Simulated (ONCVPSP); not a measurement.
**An ONCV potential for germanium, from input to tests**

Task: generate the file, and judge it by its errors in other configurations, its logarithmic derivatives, its ghosts and its cutoff.

Program: ONCVPSP 4.0.1.1 (patched build). Reference atom: LDA (Perdew-Wang 92), scalar-relativistic, spherical and spin-unpolarised. All values are calculated.

### Step 1. Settings

Typed settings, in words:

- element: germanium (Ge, Z = 32)
- type: optimised norm-conserving Vanderbilt (ONCV)
- frozen core: [Ne] 3s2
- valence charge: 20
- reference configuration: 3p6 3d10 4s2 4p2
- partial waves: 4s: rc 1.55 bohr, ncon 4, nbas 7, qcut 4.7 1/bohr, 2 projectors, debl 3.7 Ha; 3p+4p: rc 1.15 bohr, ncon 4, nbas 8, qcut 11.8 1/bohr, 2 projectors; 3d: rc 1.15 bohr, ncon 3, nbas 7, qcut 15.9 1/bohr, local
- local potential: the d channel
- core correction: Teter function, fcfact 1.75, rcfact 1.5

The outer shells as boxes (Hund's rule for the drawing; the calculation is spin-unpolarised):

```
[Ne] core
3s [↑↓]
3p [↑↓][↑↓][↑↓]
3d [↑↓][↑↓][↑↓][↑↓][↑↓]
4s [↑↓]
4p [↑ ][↑ ][  ]
```

### Step 2. Generating the potential

Input file Ge.dat:

```
# ATOM AND REFERENCE CONFIGURATION
# atsym  z   nc   nv     iexc    psfile
  Ge 32.00    4    4  -001012      upf
#
#   n    l    f
    1    0    2.00
    2    0    2.00
    2    1    6.00
    3    0    2.00
    3    1    6.00
    3    2   10.00
    4    0    2.00
    4    1    2.00
#
# PSEUDOPOTENTIAL AND OPTIMIZATION
# lmax
    2
#
#   l,   rc,      ep,       ncon, nbas, qcut
    0    1.55    0.00    4    7    4.70
    1    1.15    0.00    4    8   11.80
    2    1.15    0.00    3    7   15.90
#
# LOCAL POTENTIAL
# lloc, lpopt,  rc(5),   dvloc0
    2    5    1.15    0.00
#
# VANDERBILT-KLEINMAN-BYLANDER PROJECTORs
# l, nproj, debl
    0    2    3.70
    1    2    2.40
    2    0    2.60
#
# MODEL CORE CHARGE
# icmod, fcfact, rcfact
    3    1.75    1.50
#
# LOG DERIVATIVE ANALYSIS
# epsh1, epsh2, depsh
   -6.00    5.00    0.04
#
# OUTPUT GRID
# rlmax, drl
    6.00    0.01
#
# TEST CONFIGURATIONS
# ncnf
    4
# nvcnf
#   n    l    f
    4
    3    1    6.00
    3    2   10.00
    4    0    2.00
    4    1    1.00
#
    4
    3    1    6.00
    3    2   10.00
    4    0    2.00
    4    1    0.00
#
    4
    3    1    6.00
    3    2   10.00
    4    0    1.00
    4    1    0.00
#
    4
    3    1    6.00
    3    2   10.00
    4    0    2.00
    4    1    1.50
#
```

The run is started by

```bash
$ oncvpsp.x < Ge.dat > Ge.out
```

The output, Ge.out (without the consistency checks and plot data):

```text
ONCVPSP  (Optimized Norm-Conservinng Vanderbilt PSeudopotential)
scalar-relativistic version 4.0.1.1, modified

#   n    l    f        energy (Ha)
    1    0    2.00    -4.0208007E+02
    2    0    2.00    -5.0326278E+01
    2    1    6.00    -4.4027711E+01
    3    0    2.00    -6.1642947E+00
    3    1    6.00    -4.2403417E+00
    3    2   10.00    -1.0862891E+00
    4    0    2.00    -4.3899520E-01
    4    1    2.00    -1.4871438E-01

Reference configufation results
  iterations    27
  all-electron total energy (Ha)   -2.09589946D+03

Begin loop to  construct optimized pseudo wave functions
and semi-local pseudopoentials for all angular momenta

   Wellstate for l =  0  n =  6
     eigenvalue =   3.2610
     asymptotic potential =   3.7610
     half-point radius =  3.0614

Calculating optimized projector #   1

 for l=   0

    Fraction of norm inside rc  0.255216
    Optimizing pswf for qcut=   4.71 a_B^-1,  ecut=  11.08 Ha
    Residual kinetic energy error=  1.19D-04 Ha

    Energy error per electron        Cutoff
         Ha          eV             Ha
         0.01000     0.27211        6.27
         0.00100     0.02721        8.78
         0.00010     0.00272       12.01
         0.00001     0.00027       46.60

Calculating optimized projector #   2

 for l=   0

    Fraction of norm inside rc  0.098087
    Optimizing pswf for qcut=   4.71 a_B^-1,  ecut=  11.08 Ha
    Residual kinetic energy error=  6.42D-03 Ha

    Energy error per electron        Cutoff
         Ha          eV             Ha
         0.01000     0.27211        9.76
         0.00100     0.02721       59.77
         0.00010     0.00272       73.25
         0.00001     0.00027       97.22

Calculating optimized projector #   1

 for l=   1

    Fraction of norm inside rc  0.953913
    Optimizing pswf for qcut=  11.79 a_B^-1,  ecut=  69.51 Ha
    Residual kinetic energy error=  3.88D-06 Ha

    Energy error per electron        Cutoff
         Ha          eV             Ha
         0.01000     0.27211       43.28
         0.00100     0.02721       52.62
         0.00010     0.00272       60.39
         0.00001     0.00027       66.77

Calculating optimized projector #   2

 for l=   1

    Fraction of norm inside rc  0.031767
    Optimizing pswf for qcut=  11.79 a_B^-1,  ecut=  69.51 Ha
    Residual kinetic energy error=  7.10D-07 Ha

    Energy error per electron        Cutoff
         Ha          eV             Ha
         0.01000     0.27211       30.82
         0.00100     0.02721       43.31
         0.00010     0.00272       53.51
         0.00001     0.00027       61.77

Calculating optimized projector #   1

 for l=   2

    Fraction of norm inside rc  0.867665
    Optimizing pswf for qcut=  15.89 a_B^-1,  ecut= 126.25 Ha
    Residual kinetic energy error=  5.59D-08 Ha

    Energy error per electron        Cutoff
         Ha          eV             Ha
         0.01000     0.27211       76.95
         0.00100     0.02721       90.65
         0.00010     0.00272      101.75
         0.00001     0.00027      110.67

Construct Vanderbilt / Kleinmman-Bylander projectors

B matrix Hermiticity error, ll=   0
   1   2   -2.4705E-04

  Orthonormal projector coefficients  1.8781E+01  2.1614E+00

B matrix Hermiticity error, ll=   1
   1   2    4.7194E-04

  Orthonormal projector coefficients  1.0307E+01 -3.2415E+00

Model core correction analysis
  based on d2Exc/dn_idn_j

d2excae - all-electron derivatives

   -4.066841D-02   -3.380097D-02   -3.634294D-03   -1.676353D-03
   -3.380110D-02   -3.243241D-02   -6.296945D-03   -3.032316D-03
   -3.634231D-03   -6.296516D-03   -2.897478D-02   -2.278963D-02
   -1.676354D-03   -3.032206D-03   -2.278919D-02   -2.449923D-02

d2excps - pseudofunction derivatives with no core correction

   -4.727371D-02   -4.131035D-02   -3.086980D-03   -1.977231D-03
   -4.131052D-02   -3.802068D-02   -6.112918D-03   -3.255606D-03
   -3.086907D-03   -6.112483D-03   -2.936730D-02   -2.282821D-02
   -1.977249D-03   -3.255504D-03   -2.282779D-02   -2.453505D-02

rms 2nd derivative error    3.434629E-03

rmatch, rhocmatch    0.3248   94.7457

Teter function model core charge with specified parameters

d2excps - pseudofunction derivatives with core correction

   -4.432081D-02   -3.958917D-02   -3.082308D-03   -1.835895D-03
   -3.958927D-02   -3.688350D-02   -6.109475D-03   -3.176678D-03
   -3.082235D-03   -6.109040D-03   -2.936727D-02   -2.282801D-02
   -1.835902D-03   -3.176573D-03   -2.282759D-02   -2.452817D-02

rms 2nd derivative error    2.513569E-03

Pseudoatom total energy -226.616685

Diagnostic tests using Vanderbilt-Kleinman-Bylander pseudopotentials
  1 or more projectors used as specified by nproj input data

   l    rcore       rmatch      e in        delta e   norm test  slope test

   0   1.5571661   1.6044450  -0.4389952  -0.0000015   1.0000352   1.0000132
   0   1.5571661   1.6044450   3.2610048   0.0000020   1.0003441   1.0003441

   1   1.1546115   1.1896681  -4.2403417  -0.0000045   1.0003776   1.0003738
   1   1.1546115   1.1896681  -0.1487144   0.0000106   1.0000714   1.0000607

   2   1.1546115   1.1896681  -1.0862891  -0.0000084   0.9999924   1.0000177

 Testing for bound ghosts
   n   l    E NL Schr. Eq   E Basis Diag.   E Cutoff

       0                      -10.698624     76.74  WARNING - GHOST(-)
   1   0       -0.438997       -0.425457     76.74

   2   1       -4.240346       -4.240343    228.37
   3   1       -0.148704        0.074335    228.37

 Testing for highly-localized positive-energy ghosts
       l    <radius>/rc     E Basis Diag.   E Cutoff

Test configuration 0

   n   l     f        eae           eps        diff
   1   0  2.0000 -402.08006791
   2   0  2.0000  -50.32627815
   2   1  6.0000  -44.02771123
   3   0  2.0000   -6.16429471
   3   1  6.0000   -4.24034169   -4.24034617   -4.49D-06
   3   2 10.0000   -1.08628908   -1.08629747   -8.38D-06
   4   0  2.0000   -0.43899520   -0.43899667   -1.47D-06
   4   1  2.0000   -0.14871438   -0.14870377    1.06D-05

    Total energies and differences
      AE_ref= -2.09589946D+03  AE_tst= -2.09589946D+03  dif=  0.00D+00
      PS_ref= -2.26616685D+02  PS_tst= -2.26616685D+02  dif=  0.00D+00
      PSP excitation error=  0.00D+00

Test configuration 1

   n   l     f        eae           eps        diff
   1   0  2.0000 -402.41701054
   2   0  2.0000  -50.66024650
   2   1  6.0000  -44.36208384
   3   0  2.0000   -6.49803710
   3   1  6.0000   -4.57407500   -4.57528520   -1.21D-03
   3   2 10.0000   -1.41913436   -1.42013816   -1.00D-03
   4   0  2.0000   -0.74021131   -0.74012724    8.41D-05
   4   1  1.0000   -0.42146137   -0.42144301    1.84D-05

    Total energies and differences
      AE_ref= -2.09589946D+03  AE_tst= -2.09561905D+03  dif=  2.80D-01
      PS_ref= -2.26616685D+02  PS_tst= -2.26336249D+02  dif=  2.80D-01
      PSP excitation error= -2.36D-05

Test configuration 2

   n   l     f        eae           eps        diff
   1   0  2.0000 -402.82842097
   2   0  2.0000  -51.06508515
   2   1  6.0000  -44.76777488
   3   0  2.0000   -6.90192104
   3   1  6.0000   -4.97785661   -4.98091695   -3.06D-03
   3   2 10.0000   -1.82088312   -1.82345560   -2.57D-03
   4   0  2.0000   -1.08894223   -1.08869229    2.50D-04

    Total energies and differences
      AE_ref= -2.09589946D+03  AE_tst= -2.09504172D+03  dif=  8.58D-01
      PS_ref= -2.26616685D+02  PS_tst= -2.25758865D+02  dif=  8.58D-01
      PSP excitation error= -8.16D-05

Test configuration 3

   n   l     f        eae           eps        diff
   1   0  2.0000 -403.35892087
   2   0  2.0000  -51.58296644
   2   1  6.0000  -45.28677520
   3   0  2.0000   -7.41979906
   3   1  6.0000   -5.49515852   -5.49174495    3.41D-03
   3   2 10.0000   -2.33293259   -2.33086794    2.06D-03
   4   0  1.0000   -1.50292907   -1.50294537   -1.63D-05

    Total energies and differences
      AE_ref= -2.09589946D+03  AE_tst= -2.09374760D+03  dif=  2.15D+00
      PS_ref= -2.26616685D+02  PS_tst= -2.24464727D+02  dif=  2.15D+00
      PSP excitation error= -9.22D-05

Test configuration 4

   n   l     f        eae           eps        diff
   1   0  2.0000 -402.23787749
   2   0  2.0000  -50.48300349
   2   1  6.0000  -44.18458807
   3   0  2.0000   -6.32097365
   3   1  6.0000   -4.39702431   -4.39755076   -5.26D-04
   3   2 10.0000   -1.24265448   -1.24308969   -4.35D-04
   4   0  2.0000   -0.58225199   -0.58221882    3.32D-05
   4   1  1.5000   -0.27814479   -0.27813037    1.44D-05

    Total energies and differences
      AE_ref= -2.09589946D+03  AE_tst= -2.09579341D+03  dif=  1.06D-01
      PS_ref= -2.26616685D+02  PS_tst= -2.26510628D+02  dif=  1.06D-01
      PSP excitation error= -8.02D-06
```

Run time: 3.5 s. Hardware: 1 thread of Neoverse-V1, shared host.

Partial waves on a coarse radial grid (AE all-electron, PS pseudo):

| r (bohr) | 4s AE | 4s PS | 3p AE | 3p PS |
| --- | --- | --- | --- | --- |
| 0.078 | 0.0789 | 0.0020 | -0.6307 | 0.0723 |
| 0.155 | 0.2112 | 0.0059 | -0.5779 | 0.2673 |
| 0.232 | 0.0511 | 0.0136 | 0.0106 | 0.5403 |
| 0.310 | -0.1644 | 0.0270 | 0.6287 | 0.8344 |
| 0.388 | -0.3070 | 0.0473 | 1.0594 | 1.0867 |
| 0.465 | -0.3519 | 0.0751 | 1.2796 | 1.2537 |
| 0.542 | -0.3184 | 0.1108 | 1.3413 | 1.3231 |
| 0.620 | -0.2317 | 0.1547 | 1.2987 | 1.3016 |
| 0.698 | -0.1160 | 0.2054 | 1.1962 | 1.2111 |
| 0.775 | 0.0095 | 0.2607 | 1.0678 | 1.0828 |
| 0.852 | 0.1347 | 0.3196 | 0.9320 | 0.9413 |
| 0.930 | 0.2540 | 0.3811 | 0.7987 | 0.8022 |
| 1.008 | 0.3616 | 0.4428 | 0.6759 | 0.6764 |
| 1.085 | 0.4543 | 0.5020 | 0.5678 | 0.5677 |
| 1.162 | 0.5333 | 0.5582 | 0.4735 | 0.4734 |
| 1.240 | 0.5993 | 0.6102 | 0.3917 | 0.3916 |
| 1.318 | 0.6523 | 0.6559 | 0.3224 | 0.3223 |
| 1.395 | 0.6927 | 0.6935 | 0.2650 | 0.2649 |
| 1.472 | 0.7226 | 0.7226 | 0.2171 | 0.2170 |
| 1.550 | 0.7434 | 0.7433 | 0.1769 | 0.1769 |
| 1.628 | 0.7557 | 0.7557 | 0.1439 | 0.1438 |
| 1.705 | 0.7608 | 0.7608 | 0.1170 | 0.1170 |
| 1.782 | 0.7599 | 0.7599 | 0.0951 | 0.0950 |
| 1.860 | 0.7537 | 0.7537 | 0.0769 | 0.0769 |
| 1.938 | 0.7432 | 0.7432 | 0.0621 | 0.0621 |
| 2.015 | 0.7293 | 0.7293 | 0.0503 | 0.0502 |

Densities times 4π (e/bohr³); a dash where the program caps the true core:

```csv
r (bohr),pseudo valence,true core,model core
0.078,5.686,–,152.8
0.232,54.31,502.5,79.63
0.388,108.3,39.58,19.26
0.542,91.78,14.69,1.637
0.698,46.11,6.258,0.006403
0.852,19.42,2.284,0.002572
1.008,8.58,0.7524,6.15e-05
1.162,4.309,0.2406,3.122e-05
1.318,2.422,0.07434,1.644e-05
1.472,1.545,0.02304,0
1.628,1.074,0.007005,0
1.782,0.794,0.002158,0
1.938,0.6033,0.0006558,0
```

### Step 3. Transferability, from the output's test configurations

Energies count from the reference configuration 3p6 3d10 4s2 4p2; the error is all-electron less pseudo.

| valence configuration | charge | ΔE all-electron (eV) | error AE − PS (meV) |
| --- | --- | --- | --- |
| 3p6 3d10 4s2 4p1 | +1 | 7.630 | -0.6 |
| 3p6 3d10 4s2 4p0 | +2 | 23.340 | -2.2 |
| 3p6 3d10 4s1 4p0 | +3 | 58.555 | -2.5 |
| 3p6 3d10 4s2 4p1.5 | +0.5 | 2.886 | -0.2 |

### Step 4. Logarithmic derivatives

Taken from the files of the generation run. The phase is arctan(r·R′/R) of the radial function R, unwrapped, with energies in Ha. A pole is an energy at which the radial function vanishes at the test radius. The pseudo phase is shifted by a multiple of π to meet the all-electron one at the reference energy. Levels narrower than the energy grid can be missing from the poles. The last column is the largest difference on the grid between −0.5 and +0.5 Ha.

```tsv
channel	radius (bohr)	reference (Ha)	poles AE	poles PS	window around the reference with phases within 0.05 rad (Ha)	largest difference near zero (rad)
s	1.58	-0.44	3.31	3.31	above -5.7	0.001
p	1.17	-0.15	-3.62	-3.62	the whole range	0.000
d	1.17	-1.09	-0.27	-0.20	-1.8 to 0.7	0.039
```

Phases (rad) along the scan:

```
E (Ha)    d AE    d PS    s AE    s PS
 -5.96   1.222   1.234   1.411   1.317
 -5.40   1.193   1.208   1.327   1.297
 -4.84   1.155   1.173   1.290   1.272
 -4.28   1.104   1.126   1.253   1.240
 -3.72   1.029   1.058   1.207   1.197
 -3.16   0.906   0.945   1.144   1.136
 -2.60   0.668   0.724   1.050   1.043
 -2.04   0.109   0.177   0.894   0.888
 -1.48  -0.796  -0.783   0.598   0.593
 -0.92  -1.310  -1.309   0.029   0.027
 -0.36  -1.543  -1.530  -0.645  -0.645
  0.20  -1.684  -1.654  -1.046  -1.047
  0.76  -1.794  -1.743  -1.252  -1.252
  1.32  -1.901  -1.818  -1.370  -1.371
  1.88  -2.025  -1.893  -1.447  -1.448
  2.44  -2.192  -1.976  -1.504  -1.504
  3.00  -2.444  -2.077  -1.549  -1.549
  3.56  -2.834  -2.211  -1.588  -1.588
  4.12  -3.336  -2.399  -1.625  -1.626
  4.68  -3.770  -2.672  -1.663  -1.667
```

### Step 5. Convergence and ghost test

Read off the output, the cutoffs (Ha) at which the residual kinetic energy of the hardest occupied pseudo-wave falls to 1 and 0.1 mHa per electron: 91 Ha and 102 Ha.

The program's own ghost test: GHOST(-) flagged for s at -291.1 eV; no localised positive-energy state flagged.

Cutoff (Ha) at which the first wave of each channel reaches a given error (Ha per electron):

```csv
error,s,p,d
1.0e-02,6.3,43.3,76.9
3.2e-03,7.6,48.3,84.1
1.0e-03,8.8,52.6,90.6
3.2e-04,10.0,56.8,96.5
1.0e-04,12.0,60.4,101.8
3.2e-05,27.0,63.4,106.2
1.0e-05,46.6,66.8,110.7
```

### Step 6. Outcome

| quantity | value |
| --- | --- |
| cutoffs for 1 and 0.1 mHa per electron, occupied waves | 91 Ha and 102 Ha |
| bound ghosts | s at -291.12 eV |
| GHOST(+) flags | none at low energy |
| largest test error (AE − PS) | -2.5 meV, for 3p6 3d10 4s1 4p0 |
| largest phase difference near zero energy, channels read | 0.039 rad |
| rms error of d²Exc/dn², without and with the model core | 3.43 and 2.51 mHa |

It has a bound ghost (s), a state that the atom doesn't have, and that rules the file out. By total energies transferability is very good: the largest error is 2.5 meV on 58.6 eV, for 3p6 3d10 4s1 4p0. Atomic tests can pass in spite of a ghost, since they solve only for the levels asked. By its cutoff, 91 Ha for the looser tolerance, it is very hard. At the looser tolerance the 3d wave is the slowest; 3p needs 53 Ha. Near zero energy the largest phase difference among the channels read is 0.04 rad, in the d channel. All of this concerns the isolated atom, not yet a solid.
